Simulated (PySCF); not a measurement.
**UHF/6-31G (max memory mb 1860) run of B2H5O2Si (SMILES BO[B]O[SiH3])**

We compute a geometry optimisation of B2H5O2Si. The job is set up through a Python script.

Program for the calculation: PySCF 2.14.0.

### Step 1. The molecule

The species is B2H5O2Si (10 atoms), typed as a doublet with charge 0. As SMILES, `BO[B]O[SiH3]`. Geometry: a GFN2-xTB relaxation, a rough one for these elements and not checked as a minimum. The run starts from this shape.

Bond lengths: B1–O2 1.322 Å, O2–B3 1.284 Å, B3–O4 1.321 Å, O4–Si5 1.620 Å, B1–H6 1.179 Å, B1–H7 1.179 Å, Si5–H8 1.461 Å, Si5–H9 1.462 Å, Si5–H10 1.465 Å. Some angles: B1–O2–B3 171.7°, O2–B3–O4 130.9°, B3–O4–Si5 161.9°, O2–B1–H6 118.9°, O2–B1–H7 118.8°, O4–Si5–H8 104.8°, O4–Si5–H9 103.6°, O4–Si5–H10 111.6°, H6–B1–H7 122.3°, H8–Si5–H9 113.6°.

### Step 2. A structure relaxation at UHF/6-31G (max memory mb 1860)

File run.py:

```python
from pyscf import gto
from pyscf.geomopt.geometric_solver import kernel as optimise

mol = gto.Mole()
mol.atom = '''
B     -3.461014     3.063926     2.003242
O     -2.458401     0.955143     1.114617
B     -1.807088    -1.231667     0.287635
O      0.354286    -2.044514    -0.661801
Si     3.243148    -2.119914    -1.674071
H     -3.318926     3.486734     4.186159
H     -4.502424     4.436869     0.590350
H      3.024639    -2.105476    -4.427118
H      4.227941    -4.492219    -0.656170
H      4.697859     0.051098    -0.762845
'''
mol.verbose = 3
mol.basis = '6-31g'
mol.unit = 'bohr'
mol.max_memory = 1860
mol.spin = 1
mol.build()

hf = mol.UHF()
hf.conv_tol = 1e-10
converged, mol_eq = optimise(hf, maxsteps=60, convergence_set='GAU_TIGHT')
print('converged:', converged)
print(mol_eq.tostring())

hf.reset(mol_eq)
mol = mol_eq
hf.kernel()
if not hf.converged:
    hf = hf.newton().run(hf.mo_coeff, hf.mo_occ)
etot = hf.e_tot
print(f'total energy: {etot:.8f} hartree')
```

Started as:

```console
$ OMP_NUM_THREADS=1 python run.py
```

Log:

```text
convergence_set           GAU_TIGHT
maxiter                   60
----------------------------------------------------------
Custom engine selected.
Bonds will be generated from interatomic distances less than 1.20 times sum of covalent radii
30 internal coordinates being used (instead of 30 Cartesians)
Internal coordinate system (atoms numbered from 1):
Distance 1-2
Distance 1-6
Distance 1-7
Distance 2-3
Distance 3-4
Distance 4-5
Distance 5-8
Distance 5-9
Distance 5-10
Angle 2-1-7
Angle 6-1-7
Angle 2-3-4
Angle 4-5-8
Angle 4-5-9
Angle 4-5-10
Angle 8-5-9
Angle 8-5-10
Angle 9-5-10
LinearAngleX 1-2-3
LinearAngleY 1-2-3
LinearAngleX 3-4-5
LinearAngleY 3-4-5
Out-of-Plane 1-2-6-7
Dihedral 6-1-3-4
Dihedral 7-1-3-4
Dihedral 2-3-5-8
Dihedral 2-3-5-9
Dihedral 2-3-5-10
Translation-X 1-10
Translation-Y 1-10
Translation-Z 1-10
Rotation-A 1-10
Rotation-B 1-10
[... 33 lines left out ...]
Step    0 : Gradient = 3.230e-02/7.369e-02 (rms/max) Energy = -490.8775921568
[... 157 lines left out ...]
converged SCF energy = -490.891299154253  <S^2> = 0.75376248  2S+1 = 2.0037589
[... 167 lines left out ...]
converged SCF energy = -490.891498398748  <S^2> = 0.7538133  2S+1 = 2.0038097
[... 167 lines left out ...]
converged SCF energy = -490.891510333111  <S^2> = 0.75381902  2S+1 = 2.0038154
[... 167 lines left out ...]
converged SCF energy = -490.891592144104  <S^2> = 0.75379667  2S+1 = 2.0037931
[... 167 lines left out ...]
converged SCF energy = -490.891656551211  <S^2> = 0.75380541  2S+1 = 2.0038018
[... 138 lines left out ...]
Converged! =D
[... 1 line left out ...]
converged: True
B          -2.10188936        1.66609198        1.06327171
O          -1.36275376        0.57567966        0.76145232
B          -0.68821780       -0.56606776        0.50692497
[... 6 lines of this table left out ...]
H           3.03167181       -0.57101403       -0.35041468

converged SCF energy = -490.891656551551  <S^2> = 0.75380531  2S+1 = 2.0038017
total energy: -490.89165655 hartree
```

It took 3.2 min on 1 thread of Arm Neoverse V1, shared host; peak memory 0.15 GiB.

Step by step:

```csv
step,energy from the first frame kept (eV),largest force (eV/Å)
0,0.0000,3.7895
2,-0.3617,0.3948
4,-0.3701,0.0605
6,-0.3707,0.0644
8,-0.3730,0.1444
10,-0.3748,0.0630
12,-0.3761,0.1213
14,-0.3779,0.1461
16,-0.3784,0.0366
18,-0.3785,0.0093
20,-0.3785,0.0181
22,-0.3786,0.0204
24,-0.3787,0.0325
26,-0.3790,0.0373
28,-0.3796,0.0477
30,-0.3805,0.0677
32,-0.3810,0.0412
34,-0.3815,0.0511
36,-0.3824,0.0541
38,-0.3827,0.0063
40,-0.3827,0.0003
42,-0.3827,0.0002
44,-0.3827,0.0000
46,-0.3827,0.0000
```

After the run. Bond lengths: B1–O2 1.351 Å, O2–B3 1.350 Å, B3–O4 1.345 Å, O4–Si5 1.689 Å, B1–H6 1.188 Å, B1–H7 1.188 Å, Si5–H8 1.486 Å, Si5–H9 1.489 Å, Si5–H10 1.486 Å. Some angles: B1–O2–B3 176.0°, O2–B3–O4 123.7°, B3–O4–Si5 161.4°, O2–B1–H6 119.3°, O2–B1–H7 119.3°, O4–Si5–H8 108.5°, O4–Si5–H9 109.7°, O4–Si5–H10 108.5°, H6–B1–H7 121.3°, H8–Si5–H9 109.9°.

### Step 3. What came out

At UHF/6-31G (max memory mb 1860):

| quantity | value |
| --- | --- |
| total energy at the end | -490.89166 Eh |
| dipole moment | 1.69 D |
| HOMO energy (highest over α and β) | -8.92 eV |
| LUMO energy (lowest over α and β) | 3.01 eV |
| ⟨S²⟩ | 0.754 |

In words: At the final geometry: Bond lengths: B1–O2 1.351 Å, O2–B3 1.350 Å, B3–O4 1.345 Å, O4–Si5 1.689 Å, B1–H6 1.188 Å, B1–H7 1.188 Å, Si5–H8 1.486 Å, Si5–H9 1.489 Å, Si5–H10 1.486 Å. Some angles: B1–O2–B3 176.0°, O2–B3–O4 123.7°, B3–O4–Si5 161.4°, O2–B1–H6 119.3°, O2–B1–H7 119.3°, O4–Si5–H8 108.5°, O4–Si5–H9 109.7°, O4–Si5–H10 108.5°, H6–B1–H7 121.3°, H8–Si5–H9 109.9°. The optimisation took 46 steps and changed the energy by -0.383 eV.
